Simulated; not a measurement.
**PaCuTe2 (NaFeO2 type): which electronic and magnetic state is lowest**

Task: compare starts of the moments and shells of PaCuTe2 (NaFeO2 type) at a fixed cell. The start comes from a prototype table, not from a measured structure.

Program: an electronic-structure code. Level of theory: DFT PBE, scalar-relativistic, plane waves, PAW. These are calculated values, not measurements.

### 1 Starting point

It takes space group R-3m (No. 166, trigonal). Conventional cell: a = 4.039 Å, b = 4.039 Å, c = 22.157 Å, α = 90.00°, β = 90.00°, γ = 120.00°. Cu (site symmetry -3m) is surrounded by 6 Te at 2.83 Å. Pa (site symmetry -3m) is surrounded by 6 Te at 3.13 Å. Around Te (site symmetry 3m) lie 3 Cu at 2.83 Å and 3 Pa at 3.13 Å.

Structure file:

```
CELL_PARAMETERS angstrom
2.01957 1.16600 7.38554
-2.01957 1.16600 7.38554
0.00000 -2.33200 7.38554
ATOMIC_POSITIONS crystal
Cu 0.50000 0.50000 0.50000
Pa 0.00000 0.00000 0.00000
Te 0.23910 0.23910 0.23910
Te 0.76090 0.76090 0.76090
```

This cell comes from an earlier session at PBE: 26.088 Å³/atom at 0.06 GPa, on a 10×10×10 mesh, metallic, moments in the atoms' spheres Pa 1.13 μB.

### 2 No spin polarisation

Input file input.yaml:

```yaml
crystal:
  lattice:
    - [2.0195749537, 1.1660021432, 7.3855407618]
    - [-2.0195749537, 1.1660021432, 7.3855407618]
    - [0.0, -2.3320042864, 7.3855407618]
  atoms:
    - { symbol: Cu, position: [0.5, 0.5, 0.5] }
    - { symbol: Pa, position: [0.0, 0.0, 0.0] }
    - { symbol: Te, position: [0.2390994655, 0.2390994655, 0.2390994655] }
    - { symbol: Te, position: [0.7609005345, 0.7609005345, 0.7609005345] }
basis:
  ecutwfc: 420
  ecutrho_ratio: 4
kpoints:
  mp_grid: { grid: [10, 10, 10] }
hamiltonian:
  xc: pbe
scf:
  occupations: { method: gaussian, width: 0.05 }
output:
  forces: true
  stress: true
  eigenvalues: true
```

Launch:

```sh
$ dft run input.yaml --threads 2 --pin off --max-ram 3072MiB --backend cpu --events-out ev --progress --plain --runs-dir out
```

The log of the run:

```text
Warning: RAYON_NUM_THREADS=2 ignored (pool sized by the plan → 2); use --threads N
basis.fft_grid_basis auto: the FFT boxes are laid along the combinations [[1, 0, -1], [0, 1, -1], [0, 0, 1]] of the cell's own vectors, 4.039, 4.039 and 7.745 Å long. The dense box has 27×27×54 points. Along the cell's own vectors, as sized, it would have 54×54×54, 4.00 times as many. Of the 12 symmetry operations that the crystal satisfies within crystal.symmetry.tolerance (time reversal apart; of a slab, those that keep its plane) the dense box along the cell's own vectors carries 12, and the one as laid loses 8 of those. basis.fft_grid_basis: typed keeps the cell's own vectors: state it where this run's energies or levels are differenced outside the engine with another run's, or held beside a run that keeps those vectors.
band count auto-derived: 42 (N_el = 64.0; filled up to band 32; 39 by the electrons, moments and atoms)
Engine: dft, aarch64-unknown-linux-gnu
Pseudopotentials: kind: paw
Pseudopotential: Cu, paw, valence charge 19, recommended cutoff 420 eV (normal), Cu.paw
Pseudopotential: Pa, paw, valence charge 13, recommended cutoff 420 eV (normal), Pa.paw
Pseudopotential: Te, paw, valence charge 16, recommended cutoff 420 eV (normal), Te.paw
Functional definition: PBE
  parameter kappa = 0.804
  parameter beta = 0.06672455060314922
  exchange = pbe_x(kappa = kappa, mu = beta*pi^2/3)
  correlation = pbe_c(beta = beta)
Crystal: 4 atoms, lattice volume = 104.350 Å³
Basis set: ecut = 420 eV, 2029 PW (Γ), FFT grids on a1−a3, a2−a3, a3, exchange–correlation on 54×54×108 points (8 copies of the dense FFT grid, shifted against one another)
Bands: 42, of which v1, the nominal top of the filled ones, is band 32 counted from 1 (31 counted from 0)
Symmetry: 12 space group operations
Space group: R-3m (ITA 166), of the structure as read, at distance tolerance 4.7e-5 Å
k-points: 116 of 1000
Non-local potential: Cu, projectors of the file, l = 0: 3, l = 1: 2, l = 2: 3, l = 3: 1
Non-local potential: Pa, projectors of the file, l = 0: 3, l = 1: 2, l = 2: 2, l = 3: 3
Non-local potential: Te, projectors of the file, l = 0: 2, l = 1: 2, l = 2: 2, l = 3: 2
PAW form: soft (Blöchl's): semilocal exchange-correlation on the pseudo side does not see the compensation charge
PAW one-centre angular grid: Cu, 590 points (default); XC on 64 Gauss nodes
PAW one-centre angular grid: Pa, 590 points (default); XC on 64 Gauss nodes
PAW one-centre angular grid: Te, 590 points (default); XC on 64 Gauss nodes
Initial density: superposition of atomic densities (neutral atoms: chi_scale 0, normalization atom), corrected by the library's trained network
Initial wavefunctions: pseudopotential atomic-orbital guess
Functional: x = pbe(κ = 0.804, μ = 0.2195149727645171), c = pbe(β = 0.06672455060314922)
SCF iter   1: F=—  HF=-34234.041766 eV  |F-HF|=—  |Δ(HF+E_count)|=         —  Δρ=1.88e-2  dr2=6.31e-1  ethr=1.77e-3  ⟨swp⟩=6.2  Hψ=18881  notcnv=0
preconditioner: auto → Kerker (q_TF=auto, 2.515 Å⁻¹)  [metal: Δε(μ)=0.007 eV  Ē_g=7.908 eV  σ=0.050 eV  W_gap=0.08  n_scr=28 (ndim 8)  ℏωp=21.2 eV  f_vac=0.000  D(μ)=4.21/eV (n_scr^D=36)]
SCF iter   2: F=—  HF=-34234.016496 eV  |F-HF|=—  |Δ(HF+E_count)|=   2.53e-2  Δρ=1.07e-2  dr2=2.14e-1  ethr=9.86e-4  ⟨swp⟩=2.0  Hψ=6663  notcnv=0  defer=151
SCF iter   3: F=—  HF=-34234.011486 eV  |F-HF|=—  |Δ(HF+E_count)|=   5.01e-3  Δρ=6.49e-3  dr2=2.74e-2  ethr=3.35e-4  ⟨swp⟩=2.0  Hψ=6589  notcnv=0  defer=229
SCF iter   4: F=—  HF=-34234.004376 eV  |F-HF|=—  |Δ(HF+E_count)|=   7.11e-3  Δρ=1.87e-3  dr2=2.77e-3  ethr=4.28e-5  ⟨swp⟩=2.0  Hψ=9148  notcnv=0  defer=233
SCF iter   5: F=—  HF=-34234.004710 eV  |F-HF|=—  |Δ(HF+E_count)|=   3.35e-4  Δρ=1.14e-3  dr2=2.35e-3  ethr=4.33e-6  ⟨swp⟩=2.0  Hψ=9901  notcnv=0  defer=238
SCF iter   6: F=—  HF=-34234.004612 eV  |F-HF|=—  |Δ(HF+E_count)|=   9.87e-5  Δρ=5.51e-4  dr2=5.69e-4  ethr=3.67e-6  ⟨swp⟩=1.0  Hψ=4637  notcnv=0  defer=238
SCF iter   7: F=—  HF=-34234.004574 eV  |F-HF|=—  |Δ(HF+E_count)|=   3.74e-5  Δρ=8.77e-5  dr2=1.32e-5  ethr=8.89e-7  ⟨swp⟩=1.4  Hψ=4688  notcnv=0  defer=238
SCF iter   8: F=—  HF=-34234.004570 eV  |F-HF|=—  |Δ(HF+E_count)|=   4.63e-6  Δρ=1.77e-5  dr2=4.08e-7  ethr=2.06e-8  ⟨swp⟩=2.5  Hψ=7779  notcnv=0  defer=238
SCF iter   9: F=-34234.004570 eV  HF=-34234.004570 eV  |F-HF|=4.29e-8  |Δ(HF+E_count)|=   4.51e-8  Δρ=9.09e-6  dr2=7.84e-8  ethr=1.56e-10  ⟨swp⟩=10.5  Hψ=21920  notcnv=0
SCF 1 converged in 9 iterations: F = -34234.004570 eV  dr2 = 7.84e-8
SCF converged after 9 iterations
Free energy (F): -34234.004570 eV
Harris-Foulkes:  -34234.004570 eV  (|F-HF|=4.29e-8)
Internal energy: -34233.997290 eV  (E = F + TS)
E sigma→0 (E₀):  -34234.000930 eV
Entropy (-TS):   -0.007279 eV (-1.820 meV/atom)
Fermi energy:    12.814038 eV
--- Per-component energies (eV) ---
  E_band       = -866.302192
  E_kinetic    = 907.315348
  E_local      = -8461.884108  (includes V_loc(G=0)·N_el)
  E_nonlocal   = -24.150830
  E_hartree    = 4274.406479
  E_xc         = -569.684732
  E_vxc        = -497.567592  (∫ρ·V_xc dr)
  E_paw        = -23462.608528  (= ΣΔE_a)
  E_vpaw       = -1338.843810  (= ΣTr[D̂ρ^β])
  E_aug_tail   = -0.000089  (compensation charges beyond the density's cutoff)
  E_ewald      = -6897.390829
  E_smearing   = -0.007279  (= −TS)
  E_closure    = -0.000000  (closes the sum)
  Σ components = -34234.004570   (vs F -34234.004570, Δ=0.00e0)
--- Forces (eV/Å), atoms counted from 1 ---
  atom   1  Cu     0.00000000     0.00000000     0.00000000
  atom   2  Pa     0.00000000     0.00000000    -0.00000000
  atom   3  Te     0.00000000    -0.00000000     0.16590301
  atom   4  Te    -0.00000000     0.00000000    -0.16590301
  max |Σ_I F_I| component: 2.78e-17 eV/Å
--- Stress (GPa, compression-positive) ---
       -1.562069      -0.000000      -0.000000
       -0.000000      -1.562069       0.000000
       -0.000000       0.000000      -0.771368
  P = ⅓ Tr σ = -1.2985 GPa (-12.985 kbar)
--- Band table (eV; the first three rows and the last of 116) ---
  k-point 0: bands = ["-99.2441", "-56.6744", "-56.6744", "-56.6115", "-29.6399", "-24.1285", "-24.1285", "-24.1281", "-24.1281", "-24.1183", "-24.1177", "-24.1104", "-24.1104", "-24.1091", "-24.1091", "-6.4426", "-5.8590", "-5.8590", "0.2393", "1.7741", "6.8924", "9.5740", "9.5740", "10.4352", "10.4352", "10.4647", "10.9830", "11.4759", "11.4759", "11.5426", "11.5426", "12.5844", "12.8763", "13.2980", "13.2980", "13.7478", "13.9406", "14.1557", "14.1557", "14.3200", "14.3200", "15.4791"]
  k-point 1: bands = ["-99.2441", "-56.6744", "-56.6744", "-56.6115", "-29.6378", "-24.1287", "-24.1285", "-24.1280", "-24.1280", "-24.1181", "-24.1176", "-24.1104", "-24.1101", "-24.1092", "-24.1089", "-6.4236", "-5.9254", "-5.8721", "0.3514", "1.7640", "7.0658", "9.5200", "9.5875", "10.2790", "10.3938", "10.4587", "10.5402", "11.0879", "11.2679", "11.6991", "11.8111", "12.7301", "12.8486", "13.2855", "13.2877", "13.6162", "13.7095", "13.7970", "13.9555", "14.4628", "14.8460", "15.8957"]
  k-point 2: bands = ["-99.2441", "-56.6745", "-56.6744", "-56.6115", "-29.6321", "-24.1291", "-24.1285", "-24.1278", "-24.1276", "-24.1177", "-24.1172", "-24.1102", "-24.1093", "-24.1092", "-24.1081", "-6.3736", "-6.0917", "-5.9062", "0.6505", "1.7517", "7.4749", "9.3014", "9.4511", "9.6204", "10.2147", "10.2781", "10.4454", "10.8106", "10.9892", "11.6718", "11.8491", "12.7264", "12.8925", "13.2225", "13.2835", "13.4557", "13.4774", "13.5326", "14.0029", "14.5358", "15.5175", "15.7340"]
  k-point 115: bands = ["-99.2441", "-56.6744", "-56.6744", "-56.6115", "-29.6399", "-24.1287", "-24.1287", "-24.1278", "-24.1278", "-24.1183", "-24.1178", "-24.1103", "-24.1103", "-24.1092", "-24.1092", "-6.4477", "-5.8590", "-5.8590", "0.8552", "0.9517", "8.3012", "8.8228", "9.6931", "9.6931", "10.4391", "10.4391", "10.5979", "10.8868", "10.8868", "11.9955", "11.9955", "12.8443", "13.3082", "13.3082", "13.3700", "13.6133", "13.7478", "14.3401", "14.3401", "14.4173", "14.4173", "15.7400"]
```

It took 11 s on 2 threads of Arm Neoverse V2, shared host; peak memory 0.66 GiB.

In short: volume 26.088 Å³/atom, pressure -1.30 GPa, a metal on this mesh.

### 3 The magnetic starts side by side

Energies have the smearing extrapolated to zero.

| start | from the base state (meV/atom) | gap (eV) | pressure (GPa) | moments in spheres (μB) |
| --- | --- | --- | --- | --- |
| ferromagnetic | 0.0 | metal | 0.06 | Pa 1.13 |
| no spin polarisation | 15.3 | metal | -1.30 | none |

### 4 Summary of results

```
             quantity                 value
lowest magnetic start         ferromagnetic
   next in this table  15.3 meV/atom higher
```

What this shows: The lowest state comes from the start «ferromagnetic»; the next lies 15.3 meV/atom higher and is the one without spin polarisation. No antiferromagnetic order was run. Only a few orders and starts were tried, so a lower state isn't excluded. Semilocal functionals without a Hubbard U can give a metal for f-electron compounds that are insulators; many pnictides and chalcogenides are true metals, though. Spin–orbit coupling, which matters for such heavy elements, is left out.
